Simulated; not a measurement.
# PaSb2 (fluorite): response to moved atoms and strain

Aim: move atoms of PaSb2 (fluorite) or strain its cell, and read the forces, the stress and the rise in energy. The cell was built by placing the elements on the sites of a structure type; the runs don't test whether it is the stable form.

Computed with an electronic-structure code (DFT PBEsol, scalar-relativistic, plane waves, PAW, unless a step's input says otherwise).

### 1 The starting structure

It takes space group Fm-3m (No. 225, cubic). The conventional cell has a = 7.151 Å, b = 7.151 Å, c = 7.151 Å, α = 90.00°, β = 90.00°, γ = 90.00°. Pa (site symmetry m-3m) is surrounded by 8 Sb at 3.10 Å. Around Sb (site symmetry -43m) lie 4 Pa at 3.10 Å.

As a file:

```
Pa Sb
1.0
     0.00000    3.57553    3.57553
     3.57553    0.00000    3.57553
     3.57553    3.57553    0.00000
Pa Sb
1 2
Direct
  0.00000 0.00000 0.00000
  0.25000 0.25000 0.25000
  0.75000 0.75000 0.75000
```

An earlier run at PBEsol left this cell at 30.474 Å³/atom and -0.01 GPa (8×8×8 mesh).

The changes: atom 2 (Sb) moved 0.02 Å along z; strain e3 = -0.02, atoms carried along.

### 2 Atom 2 (Sb) moved 0.02 Å along z

Input file input.yaml:

```yaml
crystal:
  lattice:
    - [0.0, 3.5755279782, 3.5755279782]
    - [3.5755279782, 0.0, 3.5755279782]
    - [3.5755279782, 3.5755279782, 0.0]
  atoms:
    - { symbol: Pa, position: [0.0, 0.0, 0.0], spin: 0.05 }
    - { symbol: Sb, position: [0.2527967897, 0.2527967897, 0.2472032103] }
    - { symbol: Sb, position: [0.75, 0.75, 0.75] }
basis:
  ecutwfc: 420
  ecutrho_ratio: 4
kpoints:
  mp_grid: { grid: [8, 8, 8] }
hamiltonian:
  xc: pbesol
scf:
  occupations: { method: gaussian, width: 0.05 }
  lower_state_search: "off"
output:
  forces: true
  stress: true
  eigenvalues: true
  populations: true
  write_density: true
  write_potential: true
  elf: true
  volumetric_format: npy
magnetization:
  spin_polarized: true
checkpoint:
  read: start.run
  write: ck
  compress: false
  write_wavefunctions: false
  write_every: 100000
```

start.run holds the converged state of the cell before the atoms were moved.

Launch:

```sh
$ dft run input.yaml --threads 4 --pin off --max-ram 4096MiB --backend cpu --events-out ev --progress --plain --runs-dir out
```

The log of the run:

```text
Warning: checkpoint.read: the run can stay near the saved state's solution: 1 site(s) moved relative to the saved geometry (max |Δs| = 2.797e-3 fractional); the SCF starts from the saved state under `checkpoint.density_extrapolation: transplant`, in force with no word given. A run without `checkpoint.read` takes nothing of the state. A lower free energy from it at the same positions (and U, V and field ramp, if any) shows a solution that this start missed, and an equal or higher one rules none out (checkpoint.read, Limitations, in the input reference)
Warning: RAYON_NUM_THREADS=4 ignored (pool sized by the plan → 4); use --threads N
Pa: projections on atomic orbitals take those of the free atom [Xe 4f14 5d10] 5f2 6s2 6p6 6d1 7s2, of charge +0.00 (hamiltonian.pseudopotentials.projection_atoms); the dataset's partial waves leave at most 6.5e-5 of an orbital's norm unspanned inside its sphere
band count auto-derived: 31 (N_el = 43.0; filled up to band 22; 26 by the electrons, moments and atoms)
Engine: dft, aarch64-unknown-linux-gnu
Pseudopotentials: kind: paw
Pseudopotential: Pa, paw, valence charge 13, recommended cutoff 420 eV (normal), Pa.paw
Pseudopotential: Sb, paw, valence charge 15, recommended cutoff 420 eV (normal), Sb.paw
Functional definition: PBEsol
  exchange = pbesol_x
  correlation = pbesol_c
scf.n_extra_bands: the run solves 40 bands and not the automatic 31, as the state that it takes up was solved on those
Crystal: 3 atoms, lattice volume = 91.422 Å³
Basis set: ecut = 420 eV, 1807 PW (Γ), exchange–correlation on 72×72×72 points (8 copies of the dense FFT grid, shifted against one another)
Bands: 40, of which v1, the nominal top of the filled ones, is band 22 counted from 1 (21 counted from 0)
Symmetry: 4 space group operations
Space group: Imm2 (ITA 44), of the structure as read, at distance tolerance 4.5e-5 Å
Magnetic group: BNS 44.229 (UNI 327), of the structure as read, at distance tolerance 4.5e-5 Å
k-points: 95 of 512 (time reversal used)
Non-local potential: Pa, projectors of the file, l = 0: 3, l = 1: 2, l = 2: 2, l = 3: 3
Non-local potential: Sb, projectors of the file, l = 0: 2, l = 1: 2, l = 2: 2, l = 3: 2
PAW form: soft (Blöchl's): semilocal exchange-correlation on the pseudo side does not see the compensation charge
PAW frozen core: Pa, regenerated for the run's functional, and the local potential with it (the file was generated under x = pbe(κ = 0.804, μ = 0.2195149727645171), c = pbe(β = 0.06672455060314922))
PAW frozen core: Sb, regenerated for the run's functional, and the local potential with it (the file was generated under x = pbe(κ = 0.804, μ = 0.2195149727645171), c = pbe(β = 0.06672455060314922))
PAW one-centre angular grid: Pa, 590 points (default); XC on 64 Gauss nodes
PAW one-centre angular grid: Sb, 590 points (default); XC on 64 Gauss nodes
Initial density: read from a saved state, or passed on in memory by an earlier SCF of this step, an earlier step, the calling program or the single point that the run made first, carried with its atoms to this geometry
Starting moments: Σ|m| = 0.05 μB on 1 of 3 sites; this step starts from the density that it was given
Initial wavefunctions: pseudopotential atomic-orbital guess
Functional: x = pbesol(κ = 0.804, μ = 0.12345679012345678), c = pbesol(β = 0.046)
iter 1 solved again at ethr=4.28e-6 eV; its pass at ethr=3.10e-3 eV (dr2=1.84e-3 eV) is discarded
SCF iter   1: F=—  HF=-26283.351953 eV  |F-HF|=—  |Δ(HF+E_count)|=         —  Δρ=5.38e-4 (↑5.38e-4 ↓5.38e-4)  dr2=1.72e-3  dr2_m=3.40e-12  M=-0.000 μB ∫|m|=0.000 μB  β_m=0.30  ethr=4.28e-6  ⟨swp⟩=2.9  Hψ=50578  notcnv=0
preconditioner: auto → Kerker (q_TF=auto, 2.406 Å⁻¹)  [metal: Δε(μ)=0.002 eV  Ē_g=8.273 eV  σ=0.050 eV  W_gap=0.03  n_scr=14 (ndim 8)  ℏωp=15.0 eV  f_vac=0.035  D(μ)=5.52/eV (n_scr^D=58)]
spin=Collinear: Kerker preconditioning applied to the charge; magnetization (m = ρ↑ − ρ↓) channel mixes plain (no charge-response kernel on spin).
SCF iter   2: F=—  HF=-26283.351707 eV  |F-HF|=—  |Δ(HF+E_count)|=   2.46e-4  Δρ=3.68e-4 (↑3.68e-4 ↓3.68e-4)  dr2=8.32e-4  dr2_m=2.85e-12  M=-0.000 μB ∫|m|=0.000 μB  β_m=0.59  ethr=4.00e-6  ⟨swp⟩=1.0  Hψ=7600  notcnv=0
SCF iter   3: F=—  HF=-26283.351499 eV  |F-HF|=—  |Δ(HF+E_count)|=   2.08e-4  Δρ=8.02e-5 (↑8.02e-5 ↓8.02e-5)  dr2=3.26e-5  dr2_m=1.59e-12  M=-0.000 μB ∫|m|=0.000 μB  β_m=0.67  ethr=1.93e-6  ⟨swp⟩=1.0  Hψ=7606  notcnv=0
SCF iter   4: F=—  HF=-26283.351499 eV  |F-HF|=—  |Δ(HF+E_count)|=   1.09e-7  Δρ=5.39e-5 (↑5.38e-5 ↓5.39e-5)  dr2=1.72e-5  dr2_m=1.42e-12  M=-0.000 μB ∫|m|=0.000 μB  β_m=0.59  ethr=7.59e-8  ⟨swp⟩=2.1  Hψ=8639  notcnv=0
SCF iter   5: F=—  HF=-26283.351498 eV  |F-HF|=—  |Δ(HF+E_count)|=   1.52e-6  Δρ=1.54e-5 (↑1.54e-5 ↓1.53e-5)  dr2=1.14e-6  dr2_m=1.02e-12  M=-0.000 μB ∫|m|=0.000 μB  β_m=0.70  ethr=4.00e-8  ⟨swp⟩=1.0  Hψ=7600  notcnv=0
SCF iter   6: F=-26283.351498 eV  HF=-26283.351498 eV  |F-HF|=2.40e-8  |Δ(HF+E_count)|=   1.05e-7  Δρ=4.00e-6 (↑4.00e-6 ↓4.00e-6)  dr2=9.63e-8  dr2_m=8.11e-13  M=-0.000 μB ∫|m|=0.000 μB  ethr=2.33e-10  ⟨swp⟩=7.9  Hψ=40555  notcnv=0
WARN: the starting moments were not kept: the SCF closed with an absolute magnetisation of 9.4e-6 μB, where they sum to 0.05 μB in size (1 site). That is at most 0.1 of that sum. Measured as dr2_m measures the in/out step, that magnetisation stands 1.7e-11 eV from none, at or under the dr2_threshold of 1.0e-7 eV: it is no larger than a step whose dr2_m would equal this threshold. The system may hold no moment; this SCF shows only that its start led to no more than that. This SCF took its magnetisation from a saved state (the deck's checkpoint.read, a session's seed or a resume), or from the single point or search that the run made first, and not from the starting moments. Where the run's atoms have moved since that state, how it is taken is a key of its own (checkpoint.density_extrapolation: follow_atoms, where typed, takes the whole of its magnetisation to them with its atoms, but for some exceptions; the density_extrapolation keyword of a session's seed is the same key). To be rid of a resumed run's state, run its deck in a fresh run directory. To be rid of the state of a single point that the run made first, give starting moments in the input or, where a deck that gives them still makes one, type scf.lower_state_search: off. To try another start, run it without that state.
SCF 1 converged in 6 iterations: F = -26283.351498 eV  dr2 = 9.63e-8
SCF converged after 6 iterations
Magnetization: -0.0000 μB (21.5000 up, 21.5000 down)
Absolute magnetization: 0.0000 μB (∫|ρ↑−ρ↓|, with the PAW one-centre terms)
Spin contamination: 0.0000 ħ² per cell (⟨S²⟩ above its minimum at these occupations)
Per-site moments (μB) at R_I (Å): [(-5.744924364292659e-6, 1.2725601389110872), (-8.820435493153226e-7, 1.2725601389110872), (-8.963900720814829e-7, 1.277305450188575)]
Free energy (F): -26283.351498 eV
Harris-Foulkes:  -26283.351498 eV  (|F-HF|=2.40e-8)
Internal energy: -26283.344618 eV  (E = F + TS)
E sigma→0 (E₀):  -26283.348058 eV
Entropy (-TS):   -0.006880 eV (-2.293 meV/atom)
Fermi energy:    11.529444 eV
--- Per-component energies (eV) ---
  E_band       = -322.993050
  E_kinetic    = 664.921926
  E_local      = -3758.163906  (includes V_loc(G=0)·N_el)
  E_nonlocal   = 926.366692
  E_hartree    = 1656.410357
  E_xc         = -507.827541
  E_vxc        = -370.672272  (∫ρ·V_xc dr)
  E_paw        = -21285.045725  (= ΣΔE_a)
  E_vpaw       = -1098.266996  (= ΣTr[D̂ρ^β])
  E_aug_tail   = 0.000000  (compensation charges beyond the density's cutoff)
  E_ewald      = -3980.827898
  E_core_change = 0.821476  (= ΣΔE_core)
  E_smearing   = -0.006880  (= −TS)
  E_closure    = 0.000000  (closes the sum)
  Σ components = -26283.351498   (vs F -26283.351498, Δ=0.00e0)
--- Forces (eV/Å), atoms counted from 1 ---
  atom   1  Pa    -0.00000000    -0.00000000     0.04290939
  atom   2  Sb    -0.00000000    -0.00000000    -0.07748258
  atom   3  Sb     0.00000000     0.00000000     0.03460392
  max |Σ_I F_I| component: 3.07e-5 eV/Å
--- Stress (GPa, compression-positive) ---
       -0.006518      -0.227079       0.000000
       -0.227079      -0.006518       0.000000
       -0.000000       0.000000       0.009228
  P = ⅓ Tr σ = -0.0013 GPa (-0.013 kbar)
--- Band table (eV; the first three rows and the last of 190) ---
  k-point 0 ↑: bands = ["-30.5391", "-16.7619", "-16.7613", "-16.7606", "-16.7522", "-16.7521", "-16.7307", "-16.7298", "-16.7288", "-16.6888", "-16.6887", "-7.1037", "-7.1033", "-7.1032", "0.7541", "4.4549", "7.8614", "7.8681", "7.8762", "11.3148", "11.3247", "11.3341", "12.3743", "12.3745", "12.4588", "12.4605", "12.4616", "13.0342", "14.5118", "14.5250", "14.5353", "16.7193", "17.1049", "17.1190", "17.1327", "19.1532", "19.1736", "19.1954", "20.2318", "22.4533"]
  k-point 1 ↑: bands = ["-30.5388", "-16.7603", "-16.7593", "-16.7587", "-16.7498", "-16.7497", "-16.7318", "-16.7308", "-16.7298", "-16.6912", "-16.6912", "-7.1382", "-7.1083", "-7.1078", "0.9244", "4.1660", "7.9687", "7.9749", "8.3334", "11.0967", "11.1081", "11.2043", "12.3334", "12.3346", "12.4631", "12.5566", "12.5571", "13.0653", "13.9853", "14.7186", "14.7190", "15.9175", "16.9216", "16.9236", "17.4500", "19.3541", "19.3775", "19.5723", "21.6205", "22.3468"]
  k-point 2 ↑: bands = ["-30.5383", "-16.7567", "-16.7557", "-16.7518", "-16.7430", "-16.7429", "-16.7346", "-16.7335", "-16.7325", "-16.6981", "-16.6981", "-7.2199", "-7.1194", "-7.1186", "1.3639", "3.6519", "8.2389", "8.2429", "9.2259", "10.7291", "10.7313", "10.8618", "12.3252", "12.3266", "12.4678", "12.6573", "12.6598", "12.8289", "13.2411", "14.5566", "14.5822", "15.0894", "17.1428", "17.1779", "18.9223", "19.5634", "19.7450", "19.7654", "22.2481", "22.2493"]
  k-point 94 ↓: bands = ["-30.5370", "-16.7505", "-16.7493", "-16.7463", "-16.7450", "-16.7413", "-16.7394", "-16.7312", "-16.7280", "-16.7123", "-16.6896", "-7.3415", "-7.1776", "-7.1768", "2.8677", "2.9474", "6.6667", "9.1218", "9.1418", "11.2467", "11.2934", "11.6055", "12.1137", "12.1607", "12.3032", "12.3033", "12.4457", "12.7544", "12.7561", "13.4826", "15.8809", "16.0935", "17.2569", "17.3524", "18.4371", "18.9518", "19.7507", "21.3432", "21.3747", "21.3976"]
--- Löwdin populations: 3 sites ---
  site symbol       q [e]    m [muB]
     0     Pa     13.5316    -0.0000
     1     Sb     14.6977    -0.0000
     2     Sb     14.6979    -0.0000
  spilling = 0.001694 (of n_electrons = 43.000000)
```

It took 18 s on 4 threads of Arm Neoverse V1, shared host; peak memory 0.78 GiB.

In short: volume 30.474 Å³/atom, pressure 0.00 GPa, a metal on this mesh, no moment left.

Forces on the atoms, as numbers:

```csv
atom,x (eV/Å),y (eV/Å),z (eV/Å)
Pa1,0.000,0.000,0.043
Sb2,0.000,0.000,-0.077
Sb3,0.000,0.000,0.035
```

Axes a, b and c in the maps are those of this run's conventional cell (a, b, c = 5.057, 5.057, 7.151 Å).

Density in a lattice plane of the grid's cell (edges 5.06 and 7.15 Å, at 0.000 of the third edge), which holds Pa and Sb.

Ten even steps from ' ' (0.01 e/Å³) to '@' (21.28 e/Å³):
```
                                
                                
                                
              ::==::            
            ..**@@**..          
              --++--            
                ..              
                                
                                
                                
                                
                                
                                
              ::++::            
            ..**@@**..          
              ::++::            
                                
                                
                                
..                              
```
Columns run along the first of these edges and rows up along the second, over one cell in 16 and 20 even steps from the bottom left corner. Atoms in the plane (fractional): Pa at (0.00, 0.00), Sb at (0.50, 0.75), Sb at (0.50, 0.25).

ELF in the same plane.

Values, 12 rows by 8 columns:
```
0.67 0.80 0.38 0.55 0.48 0.55 0.37 0.80
0.41 0.24 0.54 0.36 0.15 0.36 0.54 0.24
0.04 0.17 0.53 0.16 0.00 0.16 0.53 0.17
0.04 0.17 0.52 0.34 0.11 0.34 0.52 0.17
0.02 0.07 0.35 0.52 0.46 0.52 0.35 0.07
0.01 0.03 0.13 0.27 0.34 0.27 0.13 0.03
0.02 0.07 0.34 0.52 0.47 0.52 0.34 0.07
0.04 0.17 0.52 0.34 0.13 0.35 0.52 0.17
0.04 0.17 0.53 0.16 0.00 0.16 0.53 0.17
0.41 0.24 0.54 0.36 0.13 0.35 0.54 0.24
0.68 0.80 0.38 0.56 0.47 0.56 0.39 0.79
0.02 0.55 0.28 0.24 0.33 0.24 0.28 0.55
```
Columns run along the first of these edges and rows up along the second, over one cell in 8 and 12 even steps from the bottom left corner. Atoms in the plane (fractional): Pa at (0.00, 0.00), Sb at (0.50, 0.75), Sb at (0.50, 0.25).

Both are smooth fields of the valence electrons: close to the nuclei they are not physical.

Outside the cores ELF peaks at 0.59 on the Sb–Pa line, 1.3 Å from Sb; 0.58 beside Sb, off the lines to its neighbours, 1.4 Å from Sb.

[end of part 1 of 2]
